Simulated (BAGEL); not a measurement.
# CH5FOSi (SMILES C[SiH](O)F), step by step

Aim: the energy (HF/def2-SVP), then a single-point energy (NEVPT2(2,2)/def2-SVP), then a single-point energy (CASPT2(2,2)/def2-SVP) of CH5FOSi. 

The calculation is run with BAGEL 1.2.2.

1 further run of the same task is left out (set aside as unsound or not needed).

## Step 1: The molecule

CH5FOSi: 9 atoms, total charge 0, spin state singlet. As SMILES, `C[SiH](O)F`. The Si2–F4 distance was set to 2.162 Å, away from the relaxed value.

Bond lengths: C1–Si2 1.851 Å, Si2–O3 1.634 Å, C1–H5 1.093 Å, C1–H6 1.093 Å, C1–H7 1.093 Å, Si2–H8 1.477 Å, O3–H9 0.958 Å. Angles: C1–Si2–O3 113.2°, C1–Si2–H8 113.7°, O3–Si2–H8 105.4°, Si2–C1–H5 110.5°, Si2–C1–H6 110.6°, Si2–C1–H7 111.4°, Si2–O3–H9 119.0°, H5–C1–H6 108.2°, H5–C1–H7 107.7°, H6–C1–H7 108.2°. A long bond or contact: Si2–F4 2.162 Å.

## Step 2: A single-point energy at HF/def2-SVP (density fitting with svp-jkfit) (run 1)

File hf.json:

```json
{ "bagel": [

{
  "title": "molecule",
  "basis": "svp",
  "df_basis": "svp-jkfit",
  "angstrom": true,
  "geometry": [
    { "atom": "C", "xyz": [      -0.984789,       0.823637,       0.540030 ] },
    { "atom": "Si", "xyz": [       0.673111,       0.381537,      -0.153770 ] },
    { "atom": "O", "xyz": [       1.774211,       0.014937,       0.996730 ] },
    { "atom": "F", "xyz": [       0.386100,      -1.319200,      -1.457200 ] },
    { "atom": "H", "xyz": [      -1.684889,       1.065137,      -0.263570 ] },
    { "atom": "H", "xyz": [      -0.907689,       1.692637,       1.198030 ] },
    { "atom": "H", "xyz": [      -1.409589,      -0.004063,       1.114630 ] },
    { "atom": "H", "xyz": [       1.288411,       1.458937,      -0.954670 ] },
    { "atom": "H", "xyz": [       1.549011,      -0.632163,       1.666130 ] }
  ]
},

{ "title": "hf", "charge": 0 },

{ "title": "print", "file": "orbitals.molden", "orbitals": true }

]}
```

The run is started by

```sh
BAGEL_NUM_THREADS=1 BAGEL hf.json > hf.out
```

Standard output:

```text
* using 1 threads per process

  ===============================================================
  ===============================================================

  *** Geometry ***

  { "atom" : "C", "xyz" : [     -1.860982,      1.556448,      1.020509 ] },
  { "atom" : "Si", "xyz" : [      1.271995,      0.721000,     -0.290583 ] },
  { "atom" : "O", "xyz" : [      3.352773,      0.028227,      1.883547 ] },
  { "atom" : "F", "xyz" : [      0.729623,     -2.492927,     -2.753709 ] },
  { "atom" : "H", "xyz" : [     -3.183979,      2.012817,     -0.498075 ] },
  { "atom" : "H", "xyz" : [     -1.715284,      3.198620,      2.263949 ] },
  { "atom" : "H", "xyz" : [     -2.663737,     -0.007678,      2.106345 ] },
  { "atom" : "H", "xyz" : [      2.434744,      2.756991,     -1.804065 ] },
  { "atom" : "H", "xyz" : [      2.927207,     -1.194615,      3.148529 ] },

  Number of auxiliary basis functions:      447

  Since a DF basis is specified, we compute 2- and 3-index integrals:
    o Being stored without compression. Storage requirement is 0.026 GB

  Number of basis functions:       85
  Number of electrons      :       42

    * METHOD: MOLECULE                             0.16

  *** RHF ***

  === Nuclear Repulsion ===
   167.9339289136

      * DIIS with orbital gradients will be used.

  === RHF iteration (svp) ===
      0       -503.46032378          0.02302648           0.05
      1       -503.65087489          0.01567220           0.05
      2       -503.78542037          0.00189795           0.05
      3       -503.78771633          0.00075125           0.05
      4       -503.78810446          0.00016559           0.05
      5       -503.78813124          0.00007154           0.05
      6       -503.78813633          0.00002827           0.05
      7       -503.78813790          0.00000499           0.05
      8       -503.78813794          0.00000197           0.05
      9       -503.78813794          0.00000078           0.05
     10       -503.78813794          0.00000021           0.05
     11       -503.78813794          0.00000009           0.05
     12       -503.78813794          0.00000003           0.05
     13       -503.78813794          0.00000001           0.05
     14       -503.78813794          0.00000000           0.05
    * SCF iteration converged.

    * Permanent dipole moment:
           (    0.492906,    -1.069358,    -1.463027) a.u.

    * METHOD: HF                                   0.84

    * METHOD: PRINT                                0.01

  ===============================================================
```

Wall time 1.1 s (1 thread of Arm Neoverse V2, shared host); peak memory 0.15 GiB.

## Step 3: A single-point energy at NEVPT2(2,2)/def2-SVP (density fitting with svp-jkfit) (run 2)

File job.json:

```json
{ "bagel": [

{
  "title": "molecule",
  "basis": "svp",
  "df_basis": "svp-jkfit",
  "angstrom": "true",
  "geometry": [
    { "atom": "C", "xyz": [      -0.984789,       0.823637,       0.540030 ] },
    { "atom": "Si", "xyz": [       0.673111,       0.381537,      -0.153770 ] },
    { "atom": "O", "xyz": [       1.774211,       0.014937,       0.996730 ] },
    { "atom": "F", "xyz": [       0.386100,      -1.319200,      -1.457200 ] },
    { "atom": "H", "xyz": [      -1.684889,       1.065137,      -0.263570 ] },
    { "atom": "H", "xyz": [      -0.907689,       1.692637,       1.198030 ] },
    { "atom": "H", "xyz": [      -1.409589,      -0.004063,       1.114630 ] },
    { "atom": "H", "xyz": [       1.288411,       1.458937,      -0.954670 ] },
    { "atom": "H", "xyz": [       1.549011,      -0.632163,       1.666130 ] }
  ]
},

{ "title": "hf" },

{ "title": "nevpt2", "nstate": 1, "nact": 2, "nclosed": 20, "active": [20, 22], "maxiter": 200, "natocc": "true", "ncore": 8 },

{ "title": "print", "file": "orbitals.molden", "orbitals": "true" }

]}
```

The run is started by

```sh
BAGEL_NUM_THREADS=1 BAGEL job.json > job.out
```

Standard output:

```text
* using 1 threads per process

  ===============================================================
  ===============================================================

  *** Geometry ***

  { "atom" : "C", "xyz" : [     -1.860982,      1.556448,      1.020509 ] },
  { "atom" : "Si", "xyz" : [      1.271995,      0.721000,     -0.290583 ] },
  { "atom" : "O", "xyz" : [      3.352773,      0.028227,      1.883547 ] },
  { "atom" : "F", "xyz" : [      0.729623,     -2.492927,     -2.753709 ] },
  { "atom" : "H", "xyz" : [     -3.183979,      2.012817,     -0.498075 ] },
  { "atom" : "H", "xyz" : [     -1.715284,      3.198620,      2.263949 ] },
  { "atom" : "H", "xyz" : [     -2.663737,     -0.007678,      2.106345 ] },
  { "atom" : "H", "xyz" : [      2.434744,      2.756991,     -1.804065 ] },
  { "atom" : "H", "xyz" : [      2.927207,     -1.194615,      3.148529 ] },

  Number of auxiliary basis functions:      447

  Since a DF basis is specified, we compute 2- and 3-index integrals:
    o Being stored without compression. Storage requirement is 0.026 GB

  Number of basis functions:       85
  Number of electrons      :       42

    * METHOD: MOLECULE                             0.17

  *** RHF ***

  === Nuclear Repulsion ===
   167.9339289136

      * DIIS with orbital gradients will be used.

  === RHF iteration (svp) ===
      0       -503.46032378          0.02302648           0.05
      1       -503.65087489          0.01567220           0.05
      2       -503.78542037          0.00189795           0.05
      3       -503.78771633          0.00075125           0.05
      4       -503.78810446          0.00016559           0.05
      5       -503.78813124          0.00007154           0.05
      6       -503.78813633          0.00002827           0.05
      7       -503.78813790          0.00000499           0.05
      8       -503.78813794          0.00000197           0.05
      9       -503.78813794          0.00000078           0.05
     10       -503.78813794          0.00000021           0.05
     11       -503.78813794          0.00000009           0.05
     12       -503.78813794          0.00000003           0.05
     13       -503.78813794          0.00000001           0.05
     14       -503.78813794          0.00000000           0.05
    * SCF iteration converged.

    * Permanent dipole moment:
           (    0.492906,    -1.069358,    -1.463027) a.u.

    * METHOD: HF                                   0.86

    * freezing 8 orbitals
  ---------------------------
      CASSCF calculation
  ---------------------------

    ==== Active orbitals : =====
         Orbital 20
         Orbital 22
    ============================

    * nstate   :      1
    * nclosed  :     20
    * nact     :      2
    * nvirt    :     63
  === CASSCF iteration (svp) ===

    * Using the second-order algorithm

      0  0      -503.79106276     8.96e-04      0.02

      1  0      -503.81140850     2.01e-03      0.26

      2  0      -503.81465824     1.06e-03      0.35

      3  0      -503.81508883     7.63e-04      0.33

      4  0      -503.81521385     4.77e-04      0.32

      5  0      -503.81525525     2.81e-04      0.33

      6  0      -503.81526897     1.62e-04      0.32

      7  0      -503.81527349     9.32e-05      0.34

      8  0      -503.81527497     5.33e-05      0.33

      9  0      -503.81527545     3.05e-05      0.33

     10  0      -503.81527561     1.74e-05      0.33

     11  0      -503.81527566     9.94e-06      0.34

     12  0      -503.81527568     5.67e-06      0.34

     13  0      -503.81527568     3.24e-06      0.34

     14  0      -503.81527569     1.85e-06      0.33

     15  0      -503.81527569     1.05e-06      0.33

     16  0      -503.81527569     6.01e-07      0.31

     17  0      -503.81527569     3.43e-07      0.32

     18  0      -503.81527569     1.96e-07      0.30

     19  0      -503.81527569     1.12e-07      0.27

     20  0      -503.81527569     6.37e-08      0.26

     21  0      -503.81527569     3.63e-08      0.25

     22  0      -503.81527569     2.07e-08      0.23

     23  0      -503.81527569     1.18e-08      0.24

     24  0      -503.81527569     6.74e-09      0.22

    * Second-order optimization converged. *

     guess   0:   closed 1.                   open ..

  === FCI iteration ===

      0  0      -503.78586140     1.00e-01      0.00
      1  0      -503.81443325     1.31e-02      0.00
      2  0 *    -503.81527569     5.20e-16      0.00

     * ci vector, state   0, <S^2> = 0.0000
       2.     0.9892769744
       .2    -0.1460515935

  === DF-NEVPT2 calculation ===

    * 3-index integral transformation done
    * assembly done

      NEVPT2 correlation energy:   -0.5950384282      0.17

          (+0)     -0.4878629410
          (+0)'    -0.0496707578
          (+1)     -0.0140963730
          (+1)'    -0.0000000000
          (+2)     -0.0006550294
          (-1)     -0.0381529502
          (-1)'     0.0000000000
          (-2)     -0.0046003769

      NEVPT2 total energy:       -504.4103141142

    * METHOD: NEVPT2                               7.74

    * METHOD: PRINT                                0.01

  ===============================================================
```

Wall time 9 s (1 thread of Arm Neoverse V2, shared host); peak memory 0.15 GiB.

## Step 4: The energy at CASPT2(2,2)/def2-SVP (density fitting with svp-jkfit) (run 3)

File input.json:

```json
{ "bagel": [

{
  "title": "molecule",
  "basis": "svp",
  "df_basis": "svp-jkfit",
  "angstrom": "true",
  "geometry": [
    { "atom": "C", "xyz": [      -0.984789,       0.823637,       0.540030 ] },
    { "atom": "Si", "xyz": [       0.673111,       0.381537,      -0.153770 ] },
    { "atom": "O", "xyz": [       1.774211,       0.014937,       0.996730 ] },
    { "atom": "F", "xyz": [       0.386100,      -1.319200,      -1.457200 ] },
    { "atom": "H", "xyz": [      -1.684889,       1.065137,      -0.263570 ] },
    { "atom": "H", "xyz": [      -0.907689,       1.692637,       1.198030 ] },
    { "atom": "H", "xyz": [      -1.409589,      -0.004063,       1.114630 ] },
    { "atom": "H", "xyz": [       1.288411,       1.458937,      -0.954670 ] },
    { "atom": "H", "xyz": [       1.549011,      -0.632163,       1.666130 ] }
  ]
},

{ "title": "hf" },

{ "title": "casscf", "nstate": 1, "nact": 2, "nclosed": 20, "active": [20, 22], "maxiter": 200, "natocc": "true" },

{ "title": "print", "file": "orbitals.molden", "orbitals": "true" },

{ "title": "smith", "method": "caspt2", "ms": "true", "xms": "true", "sssr": "true", "shift": 0.2, "shift_imag": "true", "ncore": 8 }

]}
```

The run is started by

```sh
BAGEL_NUM_THREADS=1 BAGEL input.json > input.out
```

Standard output:

```text
* using 1 threads per process

  ===============================================================
  ===============================================================

  *** Geometry ***

  { "atom" : "C", "xyz" : [     -1.860982,      1.556448,      1.020509 ] },
  { "atom" : "Si", "xyz" : [      1.271995,      0.721000,     -0.290583 ] },
  { "atom" : "O", "xyz" : [      3.352773,      0.028227,      1.883547 ] },
  { "atom" : "F", "xyz" : [      0.729623,     -2.492927,     -2.753709 ] },
  { "atom" : "H", "xyz" : [     -3.183979,      2.012817,     -0.498075 ] },
  { "atom" : "H", "xyz" : [     -1.715284,      3.198620,      2.263949 ] },
  { "atom" : "H", "xyz" : [     -2.663737,     -0.007678,      2.106345 ] },
  { "atom" : "H", "xyz" : [      2.434744,      2.756991,     -1.804065 ] },
  { "atom" : "H", "xyz" : [      2.927207,     -1.194615,      3.148529 ] },

  Number of auxiliary basis functions:      447

  Since a DF basis is specified, we compute 2- and 3-index integrals:
    o Being stored without compression. Storage requirement is 0.026 GB

  Number of basis functions:       85
  Number of electrons      :       42

    * METHOD: MOLECULE                             0.16

  *** RHF ***

  === Nuclear Repulsion ===
   167.9339289136

      * DIIS with orbital gradients will be used.

  === RHF iteration (svp) ===
      0       -503.46032378          0.02302648           0.05
      1       -503.65087489          0.01567220           0.05
      2       -503.78542037          0.00189795           0.05
      3       -503.78771633          0.00075125           0.05
      4       -503.78810446          0.00016559           0.05
      5       -503.78813124          0.00007154           0.05
      6       -503.78813633          0.00002827           0.05
      7       -503.78813790          0.00000499           0.05
      8       -503.78813794          0.00000197           0.05
      9       -503.78813794          0.00000078           0.05
     10       -503.78813794          0.00000021           0.05
     11       -503.78813794          0.00000009           0.05
     12       -503.78813794          0.00000003           0.05
     13       -503.78813794          0.00000001           0.05
     14       -503.78813794          0.00000000           0.05
    * SCF iteration converged.

    * Permanent dipole moment:
           (    0.492906,    -1.069358,    -1.463027) a.u.

    * METHOD: HF                                   0.85

  ---------------------------
      CASSCF calculation
  ---------------------------

    ==== Active orbitals : =====
         Orbital 20
         Orbital 22
    ============================

    * nstate   :      1
    * nclosed  :     20
    * nact     :      2
    * nvirt    :     63
  === CASSCF iteration (svp) ===

    * Using the second-order algorithm

      0  0      -503.79106276     8.96e-04      0.02

      1  0      -503.81140850     2.01e-03      0.26

      2  0      -503.81465824     1.06e-03      0.35

      3  0      -503.81508883     7.63e-04      0.33

      4  0      -503.81521385     4.77e-04      0.33

      5  0      -503.81525525     2.81e-04      0.34

      6  0      -503.81526897     1.62e-04      0.33

      7  0      -503.81527349     9.32e-05      0.34

      8  0      -503.81527497     5.33e-05      0.33

      9  0      -503.81527545     3.05e-05      0.33

     10  0      -503.81527561     1.74e-05      0.33

     11  0      -503.81527566     9.94e-06      0.34

     12  0      -503.81527568     5.67e-06      0.33

     13  0      -503.81527568     3.24e-06      0.34

     14  0      -503.81527569     1.85e-06      0.33

     15  0      -503.81527569     1.05e-06      0.35

     16  0      -503.81527569     6.01e-07      0.32

     17  0      -503.81527569     3.43e-07      0.33

     18  0      -503.81527569     1.96e-07      0.29

     19  0      -503.81527569     1.12e-07      0.27

     20  0      -503.81527569     6.37e-08      0.26

     21  0      -503.81527569     3.63e-08      0.25

     22  0      -503.81527569     2.07e-08      0.23

     23  0      -503.81527569     1.18e-08      0.24

     24  0      -503.81527569     6.74e-09      0.21

    * Second-order optimization converged. *

     guess   0:   closed 1.                   open ..

  === FCI iteration ===

      0  0      -503.78586140     1.00e-01      0.00
      1  0      -503.81443325     1.31e-02      0.00
      2  0 *    -503.81527569     5.20e-16      0.00

     * ci vector, state   0, <S^2> = 0.0000
       2.     0.9892769744
       .2    -0.1460515935

    * METHOD: CASSCF                               7.49

    * METHOD: PRINT                                0.01

  === SMITH program ===

    * freezing 8 orbitals

    * Approximate memory requirement for SMITH calulation per MPI process:
      o Storage requirement for T-amplitude, lambda, and residual is 0.02 GB
      o Storage requirement for MO integrals is 0.01 GB
    * Calculating and saving rdm4f

    * Zeroth order energy : state  0       -1.0916208914

    * CASPT2 iteration is performed using orthogonal basis

      -------------------------------------------  CASPT2 iteration  ---------------------------------------------------
       #      aibj      arbs      arbi      airj      risj      airs      arst      rist         Etot      error   time
      ------------------------------------------------------------------------------------------------------------------

       0  -0.48760  -0.00522  -0.03633  -0.01562  -0.00085  -0.04328  -0.00000  -0.00000   -0.5888938  0.0027866   0.09
       1  -0.48837  -0.00527  -0.03663  -0.01625  -0.00096  -0.04467  -0.00000  -0.00000   -0.5921560  0.0005775   0.08
       2  -0.48843  -0.00528  -0.03650  -0.01632  -0.00098  -0.04483  -0.00000  -0.00000   -0.5923565  0.0001445   0.08
       3  -0.48844  -0.00529  -0.03650  -0.01630  -0.00099  -0.04485  -0.00000   0.00000   -0.5923649  0.0000388   0.08
       4  -0.48844  -0.00529  -0.03650  -0.01630  -0.00099  -0.04485   0.00000  -0.00000   -0.5923657  0.0000091   0.08
       5  -0.48844  -0.00529  -0.03650  -0.01630  -0.00099  -0.04484  -0.00000   0.00000   -0.5923657  0.0000023   0.08
       6  -0.48844  -0.00529  -0.03650  -0.01630  -0.00099  -0.04484  -0.00000   0.00000   -0.5923657  0.0000006   0.09

      ------------------------------------------------------------------------------------------------------------------

    * CASPT2 energy : state  0     -504.4098826874
        w/o shift correction       -504.4076414305
        reference weight              0.8567130854

    * METHOD: SMITH                                0.77

  ===============================================================
```

Wall time 9.6 s (1 thread of Arm Neoverse V2, shared host); peak memory 0.22 GiB.

## Step 5: Outcome

| quantity | value |
| --- | --- |
| run 1, HF/def2-SVP: total energy | -503.78814 Eh |
| run 1, HF/def2-SVP: dipole moment | 4.77 D |
| run 1, HF/def2-SVP: HOMO energy | -13.18 eV |
| run 1, HF/def2-SVP: LUMO energy | 3.40 eV |
| run 1, HF/def2-SVP: HOMO–LUMO gap | 16.58 eV |
| run 2, NEVPT2(2,2)/def2-SVP: total energy | -504.41031 Eh |
| run 3, CASPT2(2,2)/def2-SVP: total energy | -504.40988 Eh |
